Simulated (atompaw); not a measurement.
**W: generating and testing a PAW (atompaw) potential**

Task: generate the file, and judge it by its logarithmic derivatives, its ghosts and its cutoff.

Program: atompaw 4.2.0.5. Reference atom: PBE, scalar-relativistic, spherical and spin-unpolarised. All values are calculated.

**1. Starting point**

Typed settings, in words:

| Property | Result |
| --- | --- |
| element | tungsten (W, Z = 74) |
| type | PAW |
| frozen core | [Kr] 4d10 |
| valence charge | 28 |
| reference configuration | 4f14 5s2 5p6 5d4.5 6s1.5 6p0 |
| partial waves | 5s (bound): rc 1.45 bohr; 6s (bound): rc 2.40 bohr; 5p (bound): rc 2.10 bohr; 6p (bound, empty): rc 1.85 bohr; 5d (bound): rc 2.40 bohr; 5d channel at 0.95 Ry: rc 2.40 bohr; 4f (bound): rc 0.75 bohr; 4f channel at -1 Ry: rc 0.75 bohr |
| local potential | bessel scheme, radius 1.95 bohr |
| core correction | smooth core density matched at 1.80 bohr |
| augmentation charge | besselshape compensation charge, radius 2.10 bohr; PAW radius 2.40 bohr; waves and projectors: custom rrkj vanderbiltortho |

**2. Generation**

Input file W.input:

```
W 74
GGA-PBE scalarrelativistic loggrid 2001 logderivrange -8 5 326
6 6 5 4 0 0
6 0 1.5
6 1 0
5 2 4.5
0 0 0
c
c
c
c
v
v
c
c
c
v
v
c
c
v
v
3
2.40 2.10 1.95 1.80
n
n
y
0.95
n
y
-1
n
custom rrkj vanderbiltortho besselshape
bessel
1.45
2.40
2.10
1.85
2.40
2.40
0.75
0.75
PWSCFOUT
UPFDX 0.0125d0 UPFXMIN -7.d0 UPFZMESH 74.d0
END
```

Run with:

```bash
$ atompaw < W.input > W.log
```

Output in the file W (summary file):

```text
 Completed calculations for W (AE)

 Exchange-correlation type: GGA, Perdew-Burke-Ernzerhof

 Radial integration grid is logarithmic 
 r0 =   9.2376146E-05 h =   6.8358348E-03   n =      2001 rmax =   8.0000000E+01

 Scalar relativistic calculation

 AEatom converged in  35 iterations
   nz     =  74.00
   delta  =       3.066957953586E-15

 All Electron Orbital energies:         
  n  l      occupancy      energy
  1  0      2.0000000E+00 -5.1079599E+03
  2  0      2.0000000E+00 -8.8154813E+02
  3  0      2.0000000E+00 -2.0296853E+02
  4  0      2.0000000E+00 -4.1812214E+01
  5  0      2.0000000E+00 -5.7370443E+00
  6  0      1.5000000E+00 -3.9789162E-01
  2  1      6.0000000E+00 -7.7086058E+02
  3  1      6.0000000E+00 -1.7019559E+02
  4  1      6.0000000E+00 -3.1064204E+01
  5  1      6.0000000E+00 -3.1059779E+00
  6  1      0.0000000E+00 -9.1280012E-02
  3  2      1.0000000E+01 -1.3252847E+02
  4  2      1.0000000E+01 -1.7447986E+01
  5  2      4.5000000E+00 -2.8402103E-01
  4  3      1.4000000E+01 -2.3644424E+00

 Total energy
   Total                    :   -32284.97641643688621

 ---
 Completed calculations for W (SC)

 Exchange-correlation type: GGA, Perdew-Burke-Ernzerhof

 Radial integration grid is logarithmic 
 r0 =   9.2376146E-05 h =   6.8358348E-03   n =      2001 rmax =   8.0000000E+01

 Scalar relativistic calculation

 SCatom converged in   4 iterations
   nz     =  74.00
   delta  =       2.442907785818E-15

 Valence Electron Orbital energies:         
  n  l      occupancy      energy
   5  0      2.0000000E+00 -5.7370443E+00
   6  0      1.5000000E+00 -3.9789162E-01
   5  1      6.0000000E+00 -3.1059779E+00
   6  1      0.0000000E+00 -9.1280012E-02
   5  2      4.5000000E+00 -2.8402103E-01
   4  3      1.4000000E+01 -2.3644424E+00

 Total energy
   Total                    :   -32284.97641633849344
   Valence                  :    -1308.90138437093310

 PAW parameters: 
       lmax =            3
         rc =    2.4158281401668655     
        irc =         1489
   rc_shape =    2.1071152793133718     
    rc_vloc =    1.9544762204653581     
    rc_core =    1.8005428120772022     
   Vloc: truncated form - Vps(r)=A.sin(qr)/r for r<rc
   Projector type: RRKJ pseudization + Vanderbilt ortho.
   Bessel compensation charge shape zeroed at   2.1071E+00

 Number of basis functions     8
 No.   n  nodes  l      Energy         Cp coeff         Occ
  1    5    4    0   -0.5737044E+01 -0.2054182E+00  0.2000000E+01
  2    6    5    0   -0.3978916E+00  0.3511593E+01  0.1500000E+01
  3    5    3    1   -0.3105978E+01 -0.8627801E+00  0.6000000E+01
  4    6    4    1   -0.9128001E-01 -0.6522601E+01  0.0000000E+00
  5    5    2    2   -0.2840210E+00 -0.7020859E+01  0.4500000E+01
  6  999    3    2    0.9500000E+00 -0.1343046E+00  0.0000000E+00
  7    4    0    3   -0.2364442E+01 -0.8338938E+00  0.1400000E+02
  8  999    1    3   -0.1000000E+01 -0.2320974E+02  0.0000000E+00

 Eigenvalues of overlap operator (in the basis of projectors):
    1        5.77636595E-02
    2        2.15772733E-01
    3        2.31880974E-01
    4        1.94067311E+00
    5        1.58632997E+01
    6        2.21229883E+01
    7        3.78376734E+01
    8        2.83421432E+02

 Orbital leakage outside PAW augmentation regions
   orb  is_core?  %out_of_sphere
   1 0    T           0.00
   2 0    T           0.00
   3 0    T           0.00
   4 0    T           0.00
   5 0    F           0.25
   6 0    F          74.85
   2 1    T           0.00
   3 1    T           0.00
   4 1    T           0.00
   5 1    F           1.67
   6 1    F          94.43
   3 2    T          -0.00
   4 2    T           0.00
   5 2    F          30.61
   4 3    F           0.06

 Summary of PAW energies
   Total valence energy     :  -1308.90223819181006
   Smooth energy            :    419.44207117232060
   One center               :  -1728.34430936413059
   Smooth kinetic           :    424.58170311810119
   Vloc energy              :     26.28912833278583
   Smooth exch-corr         :    -40.49674022599297
   One-center xc            :   -604.96460605324751
```

It took 12 s on 1 thread of Intel Xeon 6975P-C, shared host.

All-electron and pseudo partial waves u(r) = r·R(r), from the program's wave files:

| r (bohr) | 5d AE | 5d PS |
| --- | --- | --- |
| 0.092 | 0.1944 | 0.0005 |
| 0.185 | 0.0820 | 0.0038 |
| 0.277 | -0.1895 | 0.0124 |
| 0.369 | -0.3149 | 0.0284 |
| 0.462 | -0.2753 | 0.0536 |
| 0.554 | -0.1418 | 0.0881 |
| 0.646 | 0.0247 | 0.1320 |
| 0.738 | 0.1890 | 0.1844 |
| 0.831 | 0.3358 | 0.2443 |
| 0.923 | 0.4557 | 0.3081 |
| 1.015 | 0.5499 | 0.3739 |
| 1.108 | 0.6209 | 0.4393 |
| 1.200 | 0.6705 | 0.5002 |
| 1.292 | 0.7028 | 0.5548 |
| 1.385 | 0.7214 | 0.6014 |
| 1.477 | 0.7287 | 0.6376 |
| 1.569 | 0.7273 | 0.6630 |
| 1.662 | 0.7192 | 0.6778 |
| 1.754 | 0.7063 | 0.6822 |
| 1.846 | 0.6898 | 0.6778 |
| 1.938 | 0.6708 | 0.6661 |
| 2.031 | 0.6497 | 0.6488 |
| 2.123 | 0.6278 | 0.6281 |
| 2.215 | 0.6052 | 0.6056 |
| 2.308 | 0.5821 | 0.5822 |
| 2.400 | 0.5593 | 0.5593 |

**3. Scattering by logarithmic derivatives**

Taken from the files of the generation run. The phase is arctan(r·u′/u) with u = r·R, unwrapped, with energies in Ry. A pole is an energy at which the radial function vanishes at the test radius. The pseudo phase is shifted by a multiple of π to meet the all-electron one at the reference energy. Levels narrower than the energy grid can be missing from the poles. The last column is the largest difference on the grid between −1 and +1 Ry.

| channel | radius (bohr) | reference (Ry) | poles AE | poles PS | window around the reference with phases within 0.05 rad (Ry) | largest difference near zero (rad) |
| --- | --- | --- | --- | --- | --- | --- |
| s | 2.42 | -0.40 | -5.69, 3.30 | -5.69, 2.72 | below 3.0 | 0.021 |
| p | 2.42 | -0.09 | -2.93 | -2.93 | the whole range | 0.002 |
| d | 2.42 | -0.28 | 0.62 | 0.62 | the whole range | 0.000 |
| f | 2.42 | -2.36 | -2.35, 4.57 | -2.35, 4.74 | the whole range | 0.001 |

Phases (rad) along the scan:

| E (Ry) | s AE | s PS | p AE | p PS |
| --- | --- | --- | --- | --- |
| -8.00 | 1.406 | 1.405 | 1.413 | 1.413 |
| -7.52 | 1.398 | 1.396 | 1.407 | 1.407 |
| -7.04 | 1.388 | 1.386 | 1.400 | 1.400 |
| -6.56 | 1.372 | 1.370 | 1.391 | 1.392 |
| -6.08 | 1.326 | 1.323 | 1.382 | 1.382 |
| -5.60 | -1.665 | -1.666 | 1.370 | 1.370 |
| -5.12 | -1.748 | -1.750 | 1.354 | 1.354 |
| -4.64 | -1.772 | -1.775 | 1.332 | 1.332 |
| -4.16 | -1.792 | -1.795 | 1.294 | 1.295 |
| -3.68 | -1.814 | -1.817 | 1.195 | 1.195 |
| -3.20 | -1.841 | -1.844 | -0.778 | -0.778 |
| -2.72 | -1.874 | -1.878 | -1.669 | -1.669 |
| -2.24 | -1.921 | -1.924 | -1.757 | -1.757 |
| -1.76 | -1.989 | -1.993 | -1.808 | -1.808 |
| -1.28 | -2.102 | -2.106 | -1.856 | -1.856 |
| -0.80 | -2.320 | -2.321 | -1.915 | -1.915 |
| -0.32 | -2.810 | -2.810 | -1.998 | -1.998 |
| 0.16 | -3.638 | -3.648 | -2.134 | -2.134 |
| 0.64 | -4.171 | -4.190 | -2.397 | -2.396 |
| 1.12 | -4.407 | -4.430 | -2.963 | -2.958 |
| 1.60 | -4.529 | -4.556 | -3.739 | -3.730 |
| 2.08 | -4.603 | -4.636 | -4.185 | -4.177 |
| 2.56 | -4.655 | -4.695 | -4.393 | -4.386 |
| 3.04 | -4.694 | -4.746 | -4.506 | -4.499 |
| 3.52 | -4.727 | -4.795 | -4.577 | -4.570 |
| 4.00 | -4.755 | -4.852 | -4.626 | -4.619 |
| 4.48 | -4.783 | -4.929 | -4.664 | -4.656 |
| 4.96 | -4.811 | -5.060 | -4.694 | -4.685 |

**4. Plane-wave convergence, by spherical Bessel functions**

A separate test, outside the generator: the pseudo-atom's Hamiltonian at the reference potential is diagonalised in spherical Bessel functions j_l(qr) that vanish at 20 bohr, with q² up to the cutoff.

All-electron valence levels (Ry): 5s -5.7370, 6s -0.3979, 5p -3.1060, 6p -0.0913, 5d -0.2840, 4f -2.3644. The lowest levels of each channel (Ry) by cutoff; the last column sums, over occupied levels, occupation times the distance from the level at 400 Ry. A positive value at high cutoff is not a bound level.

| cutoff (Ry) | s #1 | s #2 | p #1 | p #2 | d #1 | f #1 | Σ f·Δε (mRy) |
| --- | --- | --- | --- | --- | --- | --- | --- |
| 8 | -4.8277 | -0.3976 | -2.8931 | -0.0608 | -0.2144 | 0.1081 | 38017.7 |
| 25 | -5.7349 | -0.3979 | -3.1056 | -0.0865 | -0.2838 | 0.1081 | 34615.3 |
| 50 | -5.7369 | -0.3979 | -3.1060 | -0.0912 | -0.2840 | 0.1081 | 34608.0 |
| 100 | -5.7370 | -0.3979 | -3.1060 | -0.0913 | -0.2840 | 0.1081 | 34607.3 |
| 180 | -5.7370 | -0.3979 | -3.1060 | -0.0913 | -0.2840 | -2.1613 | 2836.8 |
| 400 | -5.7370 | -0.3979 | -3.1060 | -0.0913 | -0.2840 | -2.3639 | 0.0 |

The sum stays within 10 mRy only somewhere over 300 Ry and within 1 mRy only somewhere over 300 Ry. The sum leaves out empty levels, which can need more. Ghost test: no level below the all-electron spectrum of its channel (s, p, d, f tested).

**5. What came out**

| quantity | value |
| --- | --- |
| cutoffs for 10 and 1 mRy, occupied levels | over 300 Ry and over 300 Ry |
| bound ghosts | none found |
| largest phase difference near zero energy, channels read | 0.021 rad |
| lowest eigenvalue of the overlap (Bessel basis) | 0.064 (p) |
| share of valence orbitals outside the PAW sphere | 5s 0 %, 6s 75 %, 5p 2 %, 6p 94 %, 5d 31 %, 4f 0 % |
| UPF file | written |

In words: It counts as very hard, with over 300 Ry needed at the looser tolerance. The slowest occupied level is 4f: taken alone it needs over 300 Ry to come within 1 mRy, against 30 Ry for 5s. The Bessel-basis test finds no level below the valence levels. Near zero energy the phases of the channels with partial waves agree within 0.021 rad. These are tests on the free atom; a crystal test is still owed.
